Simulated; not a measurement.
# Ta3As: one candidate structure

Aim: relax Ta3As from this start, TiAl3 (D0_22) type (I4/mmm, No. 139), and see where it ends.

Computed with an electronic-structure code (DFT PBE, scalar-relativistic, plane waves, PAW, unless a step's input says otherwise).

**1. The starting structure**

Symmetry: I4/mmm, No. 139, tetragonal system. The conventional cell has a = 3.994 Å, b = 3.994 Å, c = 8.921 Å, α = 90.00°, β = 90.00°, γ = 90.00°. Ta (site symmetry 4/mmm) is surrounded by 4 As at 2.82 Å and 8 Ta at 2.99 Å. Around Ta (site symmetry -4m2) lie 8 Ta at 2.82 to 2.99 Å and 4 As at 2.99 Å. As (site symmetry 4/mmm) is surrounded by 12 Ta at 2.82 to 2.99 Å.

As a file:

```
CELL_PARAMETERS angstrom
-1.99677 1.99677 4.46032
1.99677 -1.99677 4.46032
1.99677 1.99677 -4.46032
ATOMIC_POSITIONS crystal
Ta 0.50000 0.50000 0.00000
Ta 0.25000 0.75000 0.50000
Ta 0.75000 0.25000 0.50000
As 0.00000 0.00000 0.00000
```

**2. A first look at the start**

input.yaml reads:

```yaml
crystal:
  lattice:
    - [-1.9967695988, 1.9967695988, 4.4603165064]
    - [1.9967695988, -1.9967695988, 4.4603165064]
    - [1.9967695988, 1.9967695988, -4.4603165064]
  atoms:
    - { symbol: Ta, position: [0.5, 0.5, 0.0] }
    - { symbol: Ta, position: [0.25, 0.75, 0.5] }
    - { symbol: Ta, position: [0.75, 0.25, 0.5] }
    - { symbol: As, position: [0.0, 0.0, 0.0] }
basis:
  ecutwfc: 420
kpoints:
  mp_grid: { grid: [6, 6, 6] }
hamiltonian:
  xc: pbe
scf:
  occupations: { method: gaussian, width: 0.1 }
  lower_state_search: "off"
output:
  forces: true
  stress: true
  eigenvalues: true
```

Started as:

```
$ dft run input.yaml --threads 1 --pin off --max-ram 2560MiB --backend cpu --events-out ev --progress --plain --runs-dir out
```

What it wrote (excerpt; [...] marks lines left out):

```text
Warning: RAYON_NUM_THREADS=1 ignored (pool sized by the plan → 1); use --threads N
[...]
Pseudopotentials: kind: paw
Pseudopotential: Ta, paw, valence charge 13, recommended cutoff 420 eV (normal), Ta.paw
Pseudopotential: As, paw, valence charge 15, recommended cutoff 420 eV (normal), As.paw
Functional definition: PBE
[...]
Crystal: 4 atoms, lattice volume = 71.135 Å³
Basis set: ecut = 420 eV, 1371 PW (Γ), exchange–correlation on 72×72×72 points (8 copies of the dense FFT grid, shifted against one another)
Bands: 33, of which v1, the nominal top of the filled ones, is band 27 counted from 1 (26 counted from 0)
Symmetry: 16 space group operations
Space group: I4/mmm (ITA 139), of the structure as read, at distance tolerance 4.1e-5 Å
k-points: 30 of 216
[...]
SCF iter   1: F=—  HF=-34652.782033 eV  |F-HF|=—  |Δ(HF+E_count)|=         —  Δρ=6.81e-3  dr2=3.31e-2  ethr=1.77e-3  ⟨swp⟩=5.1  Hψ=3843  notcnv=0
[...]
SCF iter   7: F=-34652.776302 eV  HF=-34652.776302 eV  |F-HF|=9.75e-10  |Δ(HF+E_count)|=   2.31e-7  Δρ=6.32e-6  dr2=1.72e-8  ethr=1.85e-10  ⟨swp⟩=9.0  Hψ=4067  notcnv=0
[...]
SCF converged after 7 iterations
Free energy (F): -34652.776302 eV
[...]
E sigma→0 (E₀):  -34652.770225 eV
Entropy (-TS):   -0.012155 eV (-3.039 meV/atom)
Fermi energy:    18.225844 eV
[...]
--- Forces (eV/Å), atoms counted from 1 ---
  atom   1  Ta    -0.00000000    -0.00000000     0.00000000
  atom   2  Ta     0.00000000    -0.00000000     0.00000000
  atom   3  Ta     0.00000000    -0.00000000     0.00000000
  atom   4  As    -0.00000000     0.00000000    -0.00000000
[...]
--- Stress (GPa, compression-positive) ---
       -3.435485       0.000000       0.000000
        0.000000      -3.435485       0.000000
        0.000000       0.000000      -2.311164
  P = ⅓ Tr σ = -3.0607 GPa (-30.607 kbar)
--- Band table (eV; the first three rows and the last of 30) ---
[...]
```

It took 6.3 s on 1 thread of Intel Xeon Platinum 8259CL at 2.50GHz (Skylake/Cascade Lake), shared host; peak memory 0.44 GiB.

Read-out: pressure -3.1 GPa, largest force 0.00 eV/Å, gap on this mesh none (metal). The gap decides the next run's mesh: 16×16×16 points.

**3. Relaxing cell and atoms**

Changes to input.yaml since step 2:

```diff
@@ -13,3 +13,3 @@
 kpoints:
-  mp_grid: { grid: [6, 6, 6] }
+  mp_grid: { grid: [16, 16, 16] }
 hamiltonian:
@@ -18,3 +18,2 @@
   occupations: { method: gaussian, width: 0.1 }
-  lower_state_search: "off"
 output:
@@ -23 +22,6 @@
   eigenvalues: true
+relax:
+  adjacent_minimum: "off"
+  f_tol: 0.01
+  max_steps: 80
+  cell: { stress_tol: 0.05 }
```

Started as:

```
$ dft run input.yaml --threads 1 --pin off --max-ram 2560MiB --backend cpu --events-out ev --progress --plain --runs-dir out
```

What it wrote:

```text
Warning: RAYON_NUM_THREADS=1 ignored (pool sized by the plan → 1); use --threads N
Engine: dft, x86_64-unknown-linux-gnu
[... 4 set-up lines as earlier in the session ...]
  parameter kappa = 0.804
  parameter beta = 0.06672455060314922
  exchange = pbe_x(kappa = kappa, mu = beta*pi^2/3)
  correlation = pbe_c(beta = beta)
Crystal: 4 atoms, lattice volume = 71.135 Å³
Basis set: ecut = 420 eV, 1371 PW (Γ), exchange–correlation on 72×72×72 points (8 copies of the dense FFT grid, shifted against one another)
Bands: 33, of which v1, the nominal top of the filled ones, is band 27 counted from 1 (26 counted from 0)
[... 2 set-up lines as earlier in the session ...]
k-points: 349 of 4096
Non-local potential: Ta, projectors of the file, l = 0: 3, l = 1: 2, l = 2: 2, l = 3: 1
Non-local potential: As, projectors of the file, l = 0: 2, l = 1: 2, l = 2: 3, l = 3: 1
PAW form: soft (Blöchl's): semilocal exchange-correlation on the pseudo side does not see the compensation charge
PAW one-centre angular grid: Ta, 590 points (default); XC on 64 Gauss nodes
PAW one-centre angular grid: As, 590 points (default); XC on 64 Gauss nodes
Initial density: superposition of atomic densities (neutral atoms: chi_scale 0, normalization atom), corrected by the library's trained network
Initial wavefunctions: pseudopotential atomic-orbital guess
Functional: x = pbe(κ = 0.804, μ = 0.2195149727645171), c = pbe(β = 0.06672455060314922)
SCF iter   1: F=—  HF=-34652.791103 eV  |F-HF|=—  |Δ(HF+E_count)|=         —  Δρ=6.44e-3  dr2=2.18e-2  ethr=1.77e-3  ⟨swp⟩=5.0  Hψ=44953  notcnv=0
preconditioner: auto → Kerker (q_TF=auto, 2.606 Å⁻¹)  [metal: Δε(μ)=0.011 eV  Ē_g=5.647 eV  σ=0.100 eV  W_gap=0.06  n_scr=14 (ndim 8)  ℏωp=19.7 eV  f_vac=0.000  D(μ)=2.13/eV (n_scr^D=14)]
SCF iter   2: F=—  HF=-34652.788366 eV  |F-HF|=—  |Δ(HF+E_count)|=   2.74e-3  Δρ=3.78e-3  dr2=7.03e-3  ethr=4.03e-5  ⟨swp⟩=1.0  Hψ=14310  notcnv=0  defer=1
SCF iter   3: F=—  HF=-34652.787311 eV  |F-HF|=—  |Δ(HF+E_count)|=   1.05e-3  Δρ=7.08e-4  dr2=6.33e-4  ethr=1.30e-5  ⟨swp⟩=2.0  Hψ=13685  notcnv=0  defer=1
SCF iter   4: F=—  HF=-34652.787212 eV  |F-HF|=—  |Δ(HF+E_count)|=   9.94e-5  Δρ=2.34e-4  dr2=4.68e-5  ethr=1.17e-6  ⟨swp⟩=2.0  Hψ=13600  notcnv=0  defer=1
SCF iter   5: F=—  HF=-34652.787199 eV  |F-HF|=—  |Δ(HF+E_count)|=   1.27e-5  Δρ=4.72e-5  dr2=1.63e-6  ethr=8.66e-8  ⟨swp⟩=2.0  Hψ=19437  notcnv=0  defer=1
SCF iter   6: F=—  HF=-34652.787198 eV  |F-HF|=—  |Δ(HF+E_count)|=   1.07e-6  Δρ=2.17e-5  dr2=4.21e-7  ethr=3.01e-9  ⟨swp⟩=2.0  Hψ=19220  notcnv=0  defer=1
SCF iter   7: F=-34652.787198 eV  HF=-34652.787198 eV  |F-HF|=5.75e-10  |Δ(HF+E_count)|=   2.06e-7  Δρ=7.35e-6  dr2=2.29e-8  ethr=1.85e-10  ⟨swp⟩=7.1  Hψ=49099  notcnv=0
SCF 1 converged in 7 iterations: F = -34652.787198 eV  dr2 = 2.29e-8
relax step   1: F+E_penalty+E_count = -34652.78719798 eV  Δ(F+E_penalty+E_count) = +0.000e0 eV  max|allowed force component| = 2.168e-18 eV/Å  Δτ_max = 0.0000 Å  P = -2.994 GPa  Ω = 71.135 Å³  (7 SCF iters, dr2 threshold 1.00e-7 eV, accepted)
Crystal: 4 atoms, lattice volume = 66.535 Å³
Basis set: ecut = 420 eV, 1315 PW (Γ), exchange–correlation on 72×72×72 points (8 copies of the dense FFT grid, shifted against one another)
Initial density: handed on by an earlier stage of this run
Initial wavefunctions: those handed on with the density
iter 1 solved again at ethr=1.10e-4 eV; its pass at ethr=3.10e-3 eV (dr2=5.93e-2 eV) is discarded
SCF iter   1: F=—  HF=-34652.712478 eV  |F-HF|=—  |Δ(HF+E_count)|=         —  Δρ=5.76e-3  dr2=5.88e-2  ethr=1.10e-4  ⟨swp⟩=1.0  Hψ=63204  notcnv=0
preconditioner: auto → Kerker (q_TF=auto, 2.635 Å⁻¹)  [metal: Δε(μ)=0.001 eV  Ē_g=5.968 eV  σ=0.100 eV  W_gap=0.01  n_scr=14 (ndim 8)  ℏωp=20.4 eV  f_vac=0.000  D(μ)=1.94/eV (n_scr^D=14)]
SCF iter   2: F=—  HF=-34652.702511 eV  |F-HF|=—  |Δ(HF+E_count)|=   9.97e-3  Δρ=3.09e-3  dr2=1.80e-2  ethr=1.09e-4  ⟨swp⟩=1.9  Hψ=12148  notcnv=0
SCF iter   3: F=—  HF=-34652.697620 eV  |F-HF|=—  |Δ(HF+E_count)|=   4.89e-3  Δρ=7.86e-4  dr2=8.73e-4  ethr=3.33e-5  ⟨swp⟩=2.0  Hψ=19875  notcnv=0
SCF iter   4: F=—  HF=-34652.697217 eV  |F-HF|=—  |Δ(HF+E_count)|=   4.02e-4  Δρ=3.79e-4  dr2=8.63e-5  ethr=1.62e-6  ⟨swp⟩=2.0  Hψ=19813  notcnv=0
SCF iter   5: F=—  HF=-34652.697194 eV  |F-HF|=—  |Δ(HF+E_count)|=   2.40e-5  Δρ=8.49e-5  dr2=6.63e-6  ethr=1.60e-7  ⟨swp⟩=2.7  Hψ=18694  notcnv=0
SCF iter   6: F=—  HF=-34652.697192 eV  |F-HF|=—  |Δ(HF+E_count)|=   1.53e-6  Δρ=2.75e-5  dr2=7.05e-7  ethr=1.23e-8  ⟨swp⟩=2.2  Hψ=16844  notcnv=0
SCF iter   7: F=-34652.697192 eV  HF=-34652.697192 eV  |F-HF|=8.26e-9  |Δ(HF+E_count)|=   2.05e-7  Δρ=5.17e-6  dr2=2.01e-8  ethr=7.41e-10  ⟨swp⟩=5.5  Hψ=43871  notcnv=0
SCF 2 converged in 7 iterations: F = -34652.697192 eV  dr2 = 2.01e-8
relax step   2: F+E_penalty+E_count = -34652.69719179 eV  Δ(F+E_penalty+E_count) = +9.001e-2 eV  max|allowed force component| = 4.337e-18 eV/Å  Δτ_max = 0.0000 Å  P = +10.184 GPa  Ω = 66.535 Å³  energy of the carried Pulay correction = +1.517e-3 eV  (7 SCF iters, dr2 threshold 4.00e-7 eV, rejected (line search))
Crystal: 4 atoms, lattice volume = 70.023 Å³
iter 1 solved again at ethr=7.32e-5 eV; its pass at ethr=3.10e-3 eV (dr2=3.95e-2 eV) is discarded
SCF iter   1: F=—  HF=-34652.810301 eV  |F-HF|=—  |Δ(HF+E_count)|=         —  Δρ=4.55e-3  dr2=3.95e-2  ethr=7.32e-5  ⟨swp⟩=1.0  Hψ=68001  notcnv=0
preconditioner: auto → Kerker (q_TF=auto, 2.613 Å⁻¹)  [metal: Δε(μ)=0.002 eV  Ē_g=5.777 eV  σ=0.100 eV  W_gap=0.01  n_scr=14 (ndim 8)  ℏωp=19.8 eV  f_vac=0.000  D(μ)=2.07/eV (n_scr^D=14)]
SCF iter   2: F=—  HF=-34652.803555 eV  |F-HF|=—  |Δ(HF+E_count)|=   6.75e-3  Δρ=2.40e-3  dr2=1.17e-2  ethr=7.31e-5  ⟨swp⟩=1.9  Hψ=12239  notcnv=0
SCF iter   3: F=—  HF=-34652.800299 eV  |F-HF|=—  |Δ(HF+E_count)|=   3.26e-3  Δρ=6.16e-4  dr2=6.25e-4  ethr=2.17e-5  ⟨swp⟩=2.0  Hψ=19835  notcnv=0
SCF iter   4: F=—  HF=-34652.800043 eV  |F-HF|=—  |Δ(HF+E_count)|=   2.55e-4  Δρ=2.90e-4  dr2=5.85e-5  ethr=1.16e-6  ⟨swp⟩=2.0  Hψ=19797  notcnv=0
SCF iter   5: F=—  HF=-34652.800026 eV  |F-HF|=—  |Δ(HF+E_count)|=   1.72e-5  Δρ=6.50e-5  dr2=4.38e-6  ethr=1.08e-7  ⟨swp⟩=2.7  Hψ=18863  notcnv=0
SCF iter   6: F=—  HF=-34652.800025 eV  |F-HF|=—  |Δ(HF+E_count)|=   6.64e-7  Δρ=2.28e-5  dr2=5.75e-7  ethr=8.11e-9  ⟨swp⟩=2.0  Hψ=19877  notcnv=0
SCF iter   7: F=—  HF=-34652.800025 eV  |F-HF|=—  |Δ(HF+E_count)|=   1.48e-7  Δρ=5.13e-6  dr2=2.54e-8  ethr=1.07e-9  ⟨swp⟩=2.0  Hψ=14572  notcnv=0
SCF iter   8: F=—  HF=-34652.800025 eV  |F-HF|=—  |Δ(HF+E_count)|=   5.34e-9  Δρ=7.63e-7  dr2=4.70e-10  ethr=4.70e-11  ⟨swp⟩=2.0  Hψ=19903  notcnv=0
SCF iter   9: F=-34652.800025 eV  HF=-34652.800025 eV  |F-HF|=0.00e0  |Δ(HF+E_count)|=  8.73e-11  Δρ=1.35e-7  dr2=1.76e-11  ethr=1.00e-12  ⟨swp⟩=5.1  Hψ=42284  notcnv=0
SCF 3 converged in 9 iterations: F = -34652.800025 eV  dr2 = 1.76e-11
relax step   3: F+E_penalty+E_count = -34652.80002522 eV  Δ(F+E_penalty+E_count) = -1.283e-2 eV  max|allowed force component| = 7.806e-18 eV/Å  Δτ_max = 0.0000 Å  P = -0.230 GPa  Ω = 70.023 Å³  energy of the carried Pulay correction = +3.534e-4 eV  (9 SCF iters, accepted)
Crystal: 4 atoms, lattice volume = 69.907 Å³
iter 1 solved again at ethr=2.04e-7 eV; its pass at ethr=3.10e-3 eV (dr2=1.10e-4 eV) is discarded
SCF iter   1: F=—  HF=-34652.800487 eV  |F-HF|=—  |Δ(HF+E_count)|=         —  Δρ=3.00e-4  dr2=1.22e-4  ethr=2.04e-7  ⟨swp⟩=2.8  Hψ=57643  notcnv=0
preconditioner: auto → Kerker (q_TF=auto, 2.613 Å⁻¹)  [metal: Δε(μ)=0.003 eV  Ē_g=5.754 eV  σ=0.100 eV  W_gap=0.02  n_scr=14 (ndim 8)  ℏωp=19.9 eV  f_vac=0.000  D(μ)=2.02/eV (n_scr^D=14)]
SCF iter   2: F=—  HF=-34652.800469 eV  |F-HF|=—  |Δ(HF+E_count)|=   1.89e-5  Δρ=1.49e-4  dr2=2.06e-5  ethr=2.04e-7  ⟨swp⟩=2.0  Hψ=12996  notcnv=0
SCF iter   3: F=—  HF=-34652.800465 eV  |F-HF|=—  |Δ(HF+E_count)|=   3.67e-6  Δρ=4.81e-5  dr2=2.70e-6  ethr=3.81e-8  ⟨swp⟩=2.0  Hψ=13646  notcnv=0
SCF iter   4: F=-34652.800464 eV  HF=-34652.800464 eV  |F-HF|=5.14e-8  |Δ(HF+E_count)|=   5.30e-7  Δρ=1.02e-5  dr2=8.23e-8  ethr=7.41e-10  ⟨swp⟩=3.3  Hψ=44745  notcnv=0
SCF 4 converged in 4 iterations: F = -34652.800464 eV  dr2 = 8.23e-8
relax step   4: F+E_penalty+E_count = -34652.80046432 eV  Δ(F+E_penalty+E_count) = -4.391e-4 eV  max|allowed force component| = 6.505e-18 eV/Å  Δτ_max = 0.0000 Å  P = +0.068 GPa  Ω = 69.907 Å³  energy of the carried Pulay correction = +3.884e-4 eV  (4 SCF iters, dr2 threshold 4.00e-7 eV, accepted)
Crystal: 4 atoms, lattice volume = 69.929 Å³
iter 1 solved again at ethr=6.25e-8 eV; its pass at ethr=3.10e-3 eV (dr2=3.38e-5 eV) is discarded
SCF iter   1: F=—  HF=-34652.800546 eV  |F-HF|=—  |Δ(HF+E_count)|=         —  Δρ=1.95e-4  dr2=3.88e-5  ethr=6.25e-8  ⟨swp⟩=2.9  Hψ=57264  notcnv=0
preconditioner: auto → Kerker (q_TF=auto, 2.613 Å⁻¹)  [metal: Δε(μ)=0.002 eV  Ē_g=5.756 eV  σ=0.100 eV  W_gap=0.01  n_scr=14 (ndim 8)  ℏωp=19.9 eV  f_vac=0.000  D(μ)=2.02/eV (n_scr^D=14)]
SCF iter   2: F=—  HF=-34652.800537 eV  |F-HF|=—  |Δ(HF+E_count)|=   9.04e-6  Δρ=1.01e-4  dr2=6.91e-6  ethr=6.25e-8  ⟨swp⟩=2.0  Hψ=13353  notcnv=0
SCF iter   3: F=—  HF=-34652.800536 eV  |F-HF|=—  |Δ(HF+E_count)|=   1.27e-6  Δρ=3.41e-5  dr2=9.94e-7  ethr=1.28e-8  ⟨swp⟩=2.6  Hψ=17863  notcnv=0
SCF iter   4: F=-34652.800535 eV  HF=-34652.800535 eV  |F-HF|=3.92e-8  |Δ(HF+E_count)|=   1.86e-7  Δρ=6.83e-6  dr2=3.18e-8  ethr=2.49e-10  ⟨swp⟩=3.0  Hψ=50304  notcnv=0
SCF 5 converged in 4 iterations: F = -34652.800535 eV  dr2 = 3.18e-8
relax step   5: F+E_penalty+E_count = -34652.80053546 eV  Δ(F+E_penalty+E_count) = -7.113e-5 eV  max|allowed force component| = 7.373e-18 eV/Å  Δτ_max = 0.0000 Å  P = +0.004 GPa  Ω = 69.929 Å³  energy of the carried Pulay correction = +3.790e-4 eV  (4 SCF iters, dr2 threshold 1.34e-7 eV, accepted)
Initial wavefunctions: pseudopotential atomic-orbital guess (no wavefunctions were taken with the density)
iter 1 solved again at ethr=6.17e-9 eV; its pass at ethr=3.10e-3 eV (dr2=3.33e-6 eV) is discarded
SCF iter   1: F=—  HF=-34652.800190 eV  |F-HF|=—  |Δ(HF+E_count)|=         —  Δρ=2.92e-5  dr2=9.87e-8  ethr=6.17e-9  ⟨swp⟩=3.8  Hψ=79190  notcnv=0
preconditioner: auto → Kerker (q_TF=auto, 2.613 Å⁻¹)  [metal: Δε(μ)=0.003 eV  Ē_g=5.756 eV  σ=0.100 eV  W_gap=0.02  n_scr=14 (ndim 8)  ℏωp=19.9 eV  f_vac=0.000  D(μ)=2.02/eV (n_scr^D=14)]
SCF iter   2: F=—  HF=-34652.800187 eV  |F-HF|=—  |Δ(HF+E_count)|=   3.53e-6  Δρ=1.57e-5  dr2=3.40e-8  ethr=1.83e-10  ⟨swp⟩=1.4  Hψ=11947  notcnv=0
SCF iter   3: F=—  HF=-34652.800187 eV  |F-HF|=—  |Δ(HF+E_count)|=   2.27e-8  Δρ=1.24e-6  dr2=1.29e-9  ethr=6.29e-11  ⟨swp⟩=2.3  Hψ=18767  notcnv=0
SCF iter   4: F=—  HF=-34652.800187 eV  |F-HF|=—  |Δ(HF+E_count)|=  2.62e-10  Δρ=4.26e-7  dr2=1.37e-10  ethr=2.38e-12  ⟨swp⟩=2.0  Hψ=19764  notcnv=0
SCF iter   5: F=-34652.800187 eV  HF=-34652.800187 eV  |F-HF|=1.46e-11  |Δ(HF+E_count)|=  8.00e-11  Δρ=1.31e-7  dr2=8.29e-12  ethr=1.00e-12  ⟨swp⟩=5.3  Hψ=42643  notcnv=0
SCF 6 converged in 5 iterations: F = -34652.800187 eV  dr2 = 8.29e-12
relax step   6: F+E_penalty+E_count = -34652.80018675 eV  Δ(F+E_penalty+E_count) = +3.487e-4 eV  max|allowed force component| = 7.806e-18 eV/Å  Δτ_max = 0.0000 Å  P = -0.002 GPa  Ω = 69.929 Å³  stress off target by 7.61e-3 GPa  SCF on the basis re-selected at this cell (its energy is not comparable with the rows above)  (5 SCF iters)
basis re-selected at this cell: Δ(F+E_penalty+E_count) = +3.487e-4 eV, ΔP = -0.006 GPa vs the last step (what re-selecting the basis moved, of the pressure what is left beyond the Pulay correction that the steps carried, after the strain that the cell walked since its last selection, with what the two solves' SCF thresholds leave and, on support functions, any second-order correction that the steps lacked; it is no measure of the basis error at this ecutwfc). This SCF's stress stands 7.61e-3 GPa from its target on what of the cell is left free (relax.cell.stress_tol is 5.00e-2 GPa) and its largest allowed force component is 7.81e-18 eV/Å (relax.f_tol is 1.00e-2 eV/Å): within both
SCF converged after 5 iterations
Free energy (F): -34652.800187 eV
Harris-Foulkes:  -34652.800187 eV  (|F-HF|=1.46e-11)
Internal energy: -34652.790095 eV  (E = F + TS)
E sigma→0 (E₀):  -34652.795141 eV
Entropy (-TS):   -0.010092 eV (-2.523 meV/atom)
Fermi energy:    18.573521 eV
--- Per-component energies (eV) ---
  E_band       = -458.833832
  E_kinetic    = 1204.276570
  E_local      = -3003.631626  (includes V_loc(G=0)·N_el)
  E_nonlocal   = -624.063804
  E_hartree    = 1384.157198
  E_xc         = -735.554030
  E_vxc        = -692.930480  (∫ρ·V_xc dr)
  E_paw        = -27027.524555  (= ΣΔE_a)
  E_vpaw       = -110.799320  (= ΣTr[D̂ρ^β])
  E_aug_tail   = 0.000489  (compensation charges beyond the density's cutoff)
  E_ewald      = -5850.450337
  E_smearing   = -0.010092  (= −TS)
  E_closure    = 0.000000  (closes the sum)
  Σ components = -34652.800187   (vs F -34652.800187, Δ=0.00e0)
--- Forces (eV/Å), atoms counted from 1 ---
  atom   1  Ta     0.00000000     0.00000000     0.00000000
  atom   2  Ta    -0.00000000     0.00000000     0.00000000
  atom   3  Ta    -0.00000000     0.00000000     0.00000000
  atom   4  As     0.00000000     0.00000000     0.00000000
  max |Σ_I F_I| component: 1.73e-17 eV/Å
--- Stress (GPa, compression-positive) ---
       -0.006662      -0.000000      -0.000000
       -0.000000      -0.006662       0.000000
        0.000000       0.000000       0.007610
  P = ⅓ Tr σ = -0.0019 GPa (-0.019 kbar)
--- Band table (eV; the first three rows and the last of 349) ---
  k-point 0: bands = ["-49.1955", "-49.0459", "-48.9265", "-17.7999", "-17.7915", "-17.7915", "-17.7871", "-17.7753", "-16.0138", "-15.9580", "-15.9580", "-15.8637", "-15.8637", "-15.4984", "-15.1881", "-15.0920", "-15.0920", "5.4717", "13.1211", "13.5520", "14.8207", "14.8207", "15.6988", "16.6207", "16.9329", "17.6618", "18.2237", "18.2237", "19.6115", "20.1871", "21.2042", "21.2042", "21.6179"]
  k-point 1: bands = ["-49.1948", "-49.0440", "-48.9290", "-17.8002", "-17.7916", "-17.7914", "-17.7879", "-17.7751", "-16.0223", "-15.9475", "-15.9243", "-15.8732", "-15.8637", "-15.4936", "-15.1909", "-15.1323", "-15.0891", "5.5403", "13.1882", "13.6003", "14.4379", "14.7750", "15.8336", "16.7445", "16.8755", "17.9927", "18.0101", "18.2600", "19.5525", "20.3058", "20.8798", "21.3094", "21.7688"]
  k-point 2: bands = ["-49.1930", "-49.0386", "-48.9362", "-17.8011", "-17.7920", "-17.7911", "-17.7896", "-17.7748", "-16.0451", "-15.9178", "-15.8990", "-15.8643", "-15.8277", "-15.4807", "-15.2457", "-15.1996", "-15.0809", "5.7330", "13.1184", "13.7279", "14.0460", "14.6709", "16.0851", "16.7829", "17.0830", "17.5031", "18.2729", "18.6241", "19.3427", "20.5322", "20.7365", "21.5780", "21.6389"]
  k-point 348: bands = ["-49.1827", "-49.0589", "-48.9266", "-17.8003", "-17.7898", "-17.7898", "-17.7871", "-17.7735", "-16.0979", "-16.0979", "-15.7383", "-15.7075", "-15.7075", "-15.4933", "-15.4923", "-15.1063", "-15.1063", "6.1263", "11.2352", "13.9851", "15.0462", "15.6806", "15.6806", "16.1076", "16.2808", "16.2808", "17.0285", "18.7491", "19.9577", "21.2279", "21.6522", "21.6522", "22.4191"]
--- Relaxed structure (5 steps of the walk, 4 accepted, 1 SCFs on fresh bases) ---
  F+E_penalty+E_count = -34652.80018675 eV   max|allowed force component| = 7.806e-18 eV/Å   (the final SCF, on the basis selected at the relaxed cell)
  cell:  # Å, volume = 69.9293 Å³
    - [-1.978954893885701, 1.978954893885701, 4.464033769359689]
    - [1.978954893885701, -1.978954893885701, 4.464033769359689]
    - [1.978954893885701, 1.978954893885701, -4.464033769359689]
  atoms:
    - { symbol: Ta, position: [0.5, 0.5, -9.419168653438835e-36] }
    - { symbol: Ta, position: [0.25000000000000006, 0.75, 0.5] }
    - { symbol: Ta, position: [0.75, 0.25000000000000006, 0.5] }
    - { symbol: As, position: [1.0356704510125559e-35, 8.472870779437792e-36, 2.6373672229628742e-36] }
```

It took 6 min on 1 thread of Intel Xeon Platinum 8259CL at 2.50GHz (Skylake/Cascade Lake), shared host; peak memory 0.9 GiB.

Relaxation path:

```
step  energy from step 1 (eV/cell)  largest force component (eV/Å)  pressure (GPa)  volume (Å³)
   1                        0.0000                          0.0000           -2.99        71.13
   2                        0.0900                          0.0000           10.18        66.53
   3                       -0.0128                          0.0000           -0.23        70.02
   4                       -0.0133                          0.0000            0.07        69.91
   5                       -0.0133                          0.0000            0.00        69.93
   6                       -0.0130                          0.0000            0.00        69.93
```

Step 1 is the start. Step 6 repeats the geometry before it on a plane-wave basis chosen anew for that cell, so its energy need not be comparable with the rows above. Step 2 was tried and not accepted.

Lengths and angles in the start's conventional setting:

|  | before | after | change |
| --- | --- | --- | --- |
| a (Å) | 3.994 | 3.958 | -0.9 % |
| b (Å) | 3.994 | 3.958 | -0.9 % |
| c (Å) | 8.921 | 8.928 | +0.1 % |
| volume (Å³/atom) | 17.78 | 17.48 | -1.7 % |
| shortest distance (Å) | 2.824 | 2.799 | -0.9 % |
| space group (0.01 Å) | I4/mmm | I4/mmm | same |

Forces and stress were held to the start's 16 operations: a distortion of lower symmetry was not tested.

(Part 1 of 2 ends here.)
